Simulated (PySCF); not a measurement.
# C2F6Te2: NMR shieldings, spin-spin couplings, relativistic core levels

What do calculations give for the NMR shieldings, spin-spin couplings, relativistic core levels of C2F6Te2 (`FC(F)(F)[Te][Te]C(F)(F)F`)?

Computed with PySCF 2.14.0 and routines of our own; the level stands in each step. Atoms count from 0.

## 1. The system as given

10 atoms, charge 0, multiplicity 1; geometry from: GFN2-xTB.

## 2. Relaxing the molecule at PBE0-D3(BJ)/def2-SVP

Job settings and geometry (Å):

```
{"job": {"xc": "PBE0", "basis": "def2-SVP", "d3": "d3bj", "grid": 1, "maxiter": 30, "shake": 0.01, "kind": "geom"}, "charge": 0, "multiplicity": 1}
F      3.328660    -0.294300     0.081290
C      2.092620     0.253200    -0.129150
F      2.250620     1.528090    -0.490690
F      1.486650     0.246920     1.042930
Te     0.990120    -0.842280    -1.683900
Te    -0.802950    -1.816890     0.041990
C     -2.099340    -0.067920    -0.063490
F     -1.610730     0.873070    -0.897820
F     -2.256330     0.500560     1.155690
F     -3.328870    -0.401380    -0.489270
```

On the command line:

```sh
OMP_NUM_THREADS=1 python heavy_run.py task.json out
```

This one command runs all jobs of the session in turn.

What it wrote:

```text
step   0  E = -1210.17506682  max force = 0.026153
step   1  E = -1210.17937216  max force = 0.009737
step   2  E = -1210.17982998  max force = 0.004010
step   3  E = -1210.17997741  max force = 0.001713
step   4  E = -1210.18007053  max force = 0.006022
step   5  E = -1210.18021753  max force = 0.004226
step   6  E = -1210.18035503  max force = 0.000552
step   7  E = -1210.18068698  max force = 0.002968
step   8  E = -1210.18009085  max force = 0.008604
step   9  E = -1210.18093645  max force = 0.004888
step  10  E = -1210.18105819  max force = 0.002906
step  11  E = -1210.18116568  max force = 0.001040
step  12  E = -1210.18124179  max force = 0.001602
step  13  E = -1210.18140043  max force = 0.000816
step  14  E = -1210.18097317  max force = 0.002917
step  15  E = -1210.18129685  max force = 0.001203
step  16  E = -1210.18143569  max force = 0.000549
step  17  E = -1210.18142859  max force = 0.001443
step  18  E = -1210.18145511  max force = 0.001672
step  19  E = -1210.18150271  max force = 0.000715
step  20  E = -1210.18155841  max force = 0.001005
step  21  E = -1210.18164886  max force = 0.002943
step  22  E = -1210.18179805  max force = 0.003714
step  23  E = -1210.18192819  max force = 0.001669
step  24  E = -1210.18212409  max force = 0.002098
step  25  E = -1210.18217881  max force = 0.008021
step  26  E = -1210.18241435  max force = 0.004888
step  27  E = -1210.18257394  max force = 0.000812
step  28  E = -1210.18268126  max force = 0.000917
step  29  E = -1210.18288342  max force = 0.001175
step  30  E = -1210.18293940  max force = 0.000867
optimisation not converged
```

Wall time 9.3 min (1 thread of Arm Neoverse V1, shared host); peak memory 0.73 GiB.

Step by step: (the energy doesn't fall at every step)

```csv
step,energy from step 0 (eV),largest force component (eV/Å)
0,0.0000,1.3448
1,-0.1172,0.5007
2,-0.1296,0.2062
3,-0.1336,0.0881
4,-0.1362,0.3097
5,-0.1402,0.2173
6,-0.1439,0.0284
7,-0.1529,0.1526
8,-0.1367,0.4424
9,-0.1597,0.2514
10,-0.1630,0.1494
11,-0.1660,0.0535
12,-0.1680,0.0824
13,-0.1723,0.0420
14,-0.1607,0.1500
15,-0.1695,0.0619
16,-0.1733,0.0282
17,-0.1731,0.0742
18,-0.1738,0.0860
19,-0.1751,0.0368
20,-0.1766,0.0517
21,-0.1791,0.1513
22,-0.1832,0.1910
23,-0.1867,0.0858
24,-0.1920,0.1079
25,-0.1935,0.4125
26,-0.1999,0.2514
27,-0.2043,0.0418
28,-0.2072,0.0472
29,-0.2127,0.0604
30,-0.2142,0.0446
```

Close pairs (by a distance rule), those that changed most:

```csv
bond,before (Å),after (Å),change (Å)
F0–C1,1.368,1.325,-0.043
C6–F8,1.354,1.323,-0.031
C6–F7,1.349,1.324,-0.025
Te5–C6,2.180,2.203,+0.023
C6–F9,1.343,1.333,-0.010
Te4–Te5,2.673,2.680,+0.008
C1–Te4,2.198,2.203,+0.005
C1–F3,1.319,1.323,+0.004
```

The next job starts from the end point, and lists it.

The optimisation stopped before it met its thresholds, so this geometry is not quite a stationary point, and what follows inherits that.

```csv
at the end point,value
"rotational constants (GHz, main isotopes)","0.822, 0.363, 0.336"
dipole moment (D),1.60
```

## 3. NMR shieldings: PBE/pcJ-1 Te:dyall-v2z, spin–orbit

Job settings and geometry (Å):

```
{"job": {"kind": "hnmr", "xc": "PBE", "basis": {"default": "pcJ-1", "Te": "dyall-v2z"}, "rel": "so"}, "charge": 0, "multiplicity": 1}
F      2.430740    -1.361335     0.397769
C      2.161185    -0.221262    -0.220865
F      3.298126     0.275787    -0.706102
F      1.679908     0.625964     0.674808
Te     0.786561    -0.490768    -1.921720
Te    -1.215356    -1.544004    -0.484035
C     -2.114200     0.379213     0.104228
F     -2.394537     1.143226    -0.940270
F     -1.332702     1.070831     0.918098
F     -3.249273     0.101568     0.745675
```

Level: PBE/pcJ-1 Te:dyall-v2z GIAO NMR shielding, X2C with spin-orbit coupling, screened-nuclear two-electron part, Gaussian nuclei, gas phase.

What it wrote:

```text
spin-free SCF
coarse grid: 58216 points
cycle   1  E = -14261.7735068116  dE =  1.079e+00  |g| = 1.261e+00  |ddm| = 3.407e+00
cycle   2  E = -14260.9699943751  dE =  8.035e-01  |g| = 2.597e+00  |ddm| = 1.854e+00
cycle   3  E = -14262.0007782364  dE = -1.031e+00  |g| = 1.461e-01  |ddm| = 1.402e+00
cycle   4  E = -14261.9978892043  dE =  2.889e-03  |g| = 1.752e-01  |ddm| = 4.208e-01
cycle   5  E = -14262.0066224767  dE = -8.733e-03  |g| = 2.489e-02  |ddm| = 2.565e-01
cycle   6  E = -14262.0067190513  dE = -9.657e-05  |g| = 6.723e-03  |ddm| = 2.772e-02
cycle   7  E = -14262.0067243527  dE = -5.301e-06  |g| = 2.432e-03  |ddm| = 5.874e-03
final grid: 120128 points
cycle   8  E = -14262.0083478005  dE = -9.367e-06  |g| = 8.332e-03  |ddm| = 4.274e-03
cycle   9  E = -14262.0083369031  dE =  1.090e-05  |g| = 1.001e-02  |ddm| = 7.545e-03
cycle  10  E = -14262.0083492389  dE = -1.234e-05  |g| = 3.634e-03  |ddm| = 6.815e-03
cycle  11  E = -14262.0083510971  dE = -1.858e-06  |g| = 4.754e-04  |ddm| = 1.900e-03
cycle  12  E = -14262.0083511234  dE = -2.628e-08  |g| = 1.034e-04  |ddm| = 5.387e-04
cycle  13  E = -14262.0083511264  dE = -2.956e-09  |g| = 1.028e-05  |ddm| = 1.427e-04
converged SCF energy = -14262.0083511264
two-component SCF
cycle   1  E = -14260.3507218580  dE = -1.426e+04  |FDS-SDF| = 1.605e+02
cycle   2  E = -14264.1880922763  dE = -3.837e+00  |FDS-SDF| = 1.040e-01
cycle   3  E = -14264.1880992741  dE = -6.998e-06  |FDS-SDF| = 2.567e-02
cycle   4  E = -14264.1881016261  dE = -2.352e-06  |FDS-SDF| = 1.581e-02
cycle   5  E = -14264.1881161573  dE = -1.453e-05  |FDS-SDF| = 4.295e-03
cycle   6  E = -14264.1881189141  dE = -2.757e-06  |FDS-SDF| = 9.511e-04
cycle   7  E = -14264.1881190057  dE = -9.160e-08  |FDS-SDF| = 3.016e-04
cycle   8  E = -14264.1881190314  dE = -2.564e-08  |FDS-SDF| = 3.861e-05
converged, E = -14264.1881190314

Field gradients (au) and densities at the nuclei (bohr^-3)
atom        Vxx        Vyy        Vzz        centre      nuclear mean
  0 F     -1.3183    -1.4322     2.7505        450.377        450.357
  1 C      0.1574     0.1758    -0.3333        126.151        126.149
  2 F     -1.3410    -1.3939     2.7349        450.371        450.351
  3 F     -1.3215    -1.4290     2.7504        450.383        450.364
  4 Te     3.1852     6.9125   -10.0977     225139.150     218315.744
  5 Te     3.1774     6.9206   -10.0980     225139.146     218315.740
  6 C      0.1573     0.1762    -0.3335        126.151        126.149
  7 F     -1.3126    -1.4341     2.7467        450.376        450.357
  8 F     -1.3259    -1.4266     2.7525        450.382        450.363
  9 F     -1.3391    -1.3969     2.7360        450.372        450.352
without picture change
  4 Te                         -10.9572                    486154.673
  5 Te                         -10.9575                    486154.665

Core orbital energies (eV)
atom   shell        mean    spread
  4 Te 1s       -31564.786   0.000
  4 Te 2s        -4840.907   0.000
  4 Te 3s         -963.713   0.000
  4 Te 4s         -164.341   0.000
  4 Te 5s          -16.702   0.000
  4 Te 2p1/2     -4534.706   0.000
  4 Te 2p3/2     -4261.874   0.039
  4 Te 3p1/2      -838.110   0.000
  4 Te 3p3/2      -787.084   0.105
  4 Te 4p1/2      -121.199   0.000
  4 Te 4p3/2      -111.493   0.274
  4 Te 3d3/2      -565.763   0.096
  4 Te 3d5/2      -555.242   0.126
  4 Te 4d3/2       -42.766   0.330
  4 Te 4d5/2       -41.294   0.424
  5 Te 1s       -31564.783   0.000
  5 Te 2s        -4840.905   0.000
  5 Te 3s         -963.711   0.000
  5 Te 4s         -164.339   0.000
  5 Te 5s          -16.701   0.000
  5 Te 2p1/2     -4534.704   0.000
  5 Te 2p3/2     -4261.872   0.039
  5 Te 3p1/2      -838.108   0.000
  5 Te 3p3/2      -787.082   0.105
  5 Te 4p1/2      -121.197   0.000
  5 Te 4p3/2      -111.491   0.274
  5 Te 3d3/2      -565.761   0.096
  5 Te 3d5/2      -555.239   0.126
  5 Te 4d3/2       -42.764   0.330
  5 Te 4d5/2       -41.292   0.424

vertical triplet (scalar unrestricted SCF): 2.629 eV

Shielding tensors (ppm)
atom      isotropic    diamagn.    paramagn.     s11        s22        s33       span
  0 F       188.57      470.87     -282.31     116.07     164.51     285.12     169.05
  1 C        79.68      244.42     -164.74      33.23      89.27     116.54      83.31
  2 F       205.46      467.51     -262.06     126.13     191.10     299.14     173.02
  3 F       185.02      475.66     -290.64     119.01     155.78     280.27     161.26
  4 Te     3046.12     4967.09    -1920.98    1527.56    3725.79    3884.99    2357.43
  5 Te     3051.18     4967.26    -1916.08    1550.82    3723.07    3879.65    2328.83
  6 C        79.82      244.81     -164.99      33.31      89.43     116.73      83.42
  7 F       188.77      470.67     -281.90     114.33     167.12     284.85     170.52
  8 F       185.55      475.36     -289.82     121.89     153.83     280.92     159.03
  9 F       205.10      467.75     -262.65     125.05     190.56     299.70     174.65
```

Wall time 4.2 min (1 thread of Arm Neoverse V1, shared host); peak memory 2.4 GiB.

From this job:

```csv
quantity,value
energy from spin-orbit coupling,-2.1798 Eh
```

Orbitals, density, ELF and potential are computed afterwards from the orbital file.

Frontier orbitals at PBE/dyall-v2z+pcJ-1, with the share of their density that lies nearest to each atom:

```csv
orbital,energy (eV),lies on
HOMO,-6.00,"Te4, Te5 about 42 % each"
LUMO,-3.19,"Te4, Te5 about 44 % each"
```

ELF in a plane through or near 4 of the atoms.

Values, 10 rows by 14 columns:
```
0.00 0.00 0.00 0.00 0.00 0.00 0.00 0.00 0.00 0.00 0.00 0.00 0.00 0.00
0.00 0.00 0.00 0.00 0.00 0.00 0.00 0.00 0.00 0.00 0.00 0.00 0.00 0.00
0.00 0.00 0.00 0.00 0.24 0.40 0.09 0.00 0.26 0.43 0.05 0.00 0.00 0.00
0.00 0.00 0.07 0.07 0.46 0.53 0.69 0.06 0.86 0.85 0.05 0.16 0.00 0.00
0.00 0.00 0.43 0.55 0.36 0.68 0.24 0.02 0.43 0.65 0.45 0.72 0.13 0.00
0.00 0.00 0.36 0.38 0.17 0.78 0.13 0.20 0.39 0.33 0.49 0.69 0.15 0.00
0.00 0.00 0.02 0.02 0.24 0.47 0.36 0.56 0.31 0.52 0.06 0.07 0.00 0.00
0.00 0.00 0.00 0.04 0.60 0.68 0.45 0.56 0.45 0.79 0.25 0.00 0.00 0.00
0.00 0.00 0.00 0.06 0.77 0.89 0.62 0.30 0.83 0.88 0.44 0.00 0.00 0.00
0.00 0.00 0.00 0.00 0.14 0.43 0.15 0.05 0.34 0.35 0.01 0.00 0.00 0.00
```
The map spans 11.8 Å across and 8.2 Å up, centred on the molecule. Atoms in the plane (x, y in Å): C1 (-2.2, 0.1), F3 (-1.5, 1.3), C6 (2.2, 0.1), F8 (1.5, 1.3).

log10 of the density (e/Å³) in the same plane.

Ten even steps from ' ' (-4.0) to '@' (1.7):
```
                                                        
                                                        
                  ......        ......                  
              ..::------::....::------::..              
            ..--==++++++==--::==++++++==--..            
        ..::--==++**##**++====++**####++==--::..        
      ..--======**##@@%%**====**##@@%%**++====--::      
    ..--==++++++**##%%%%**====**##%%%%**++++++==--..    
    ..--++******######**++====++**######******++--::    
    ..--++****##%%%%##++++====++++##@@%%####**++==::    
    ..--++******####****++++++++**##%%####****++==::    
    ..::==++++**********++++++++**********++++==--..    
      ..----==++++********************++++====--::      
        ..::--==++++****************++++==--::::        
        ..::--==++++****************++++==--::..        
          ..::--==++++****++++******++==--::..          
          ..::--====++++++++++++++++====--::..          
            ::::--====================--::::            
            ..::::--------------------::::..            
              ....::::::::::::::::::::....              
```
The map spans 11.8 Å across and 8.2 Å up, centred on the molecule. Atoms in the plane (x, y in Å): C1 (-2.2, 0.1), F3 (-1.5, 1.3), C6 (2.2, 0.1), F8 (1.5, 1.3).

On the surface of density 0.002 e/bohr³ the electrostatic potential runs from -0.43 V near F8 to 1.39 V near Te4.

(Continued in part 2 of 2.)
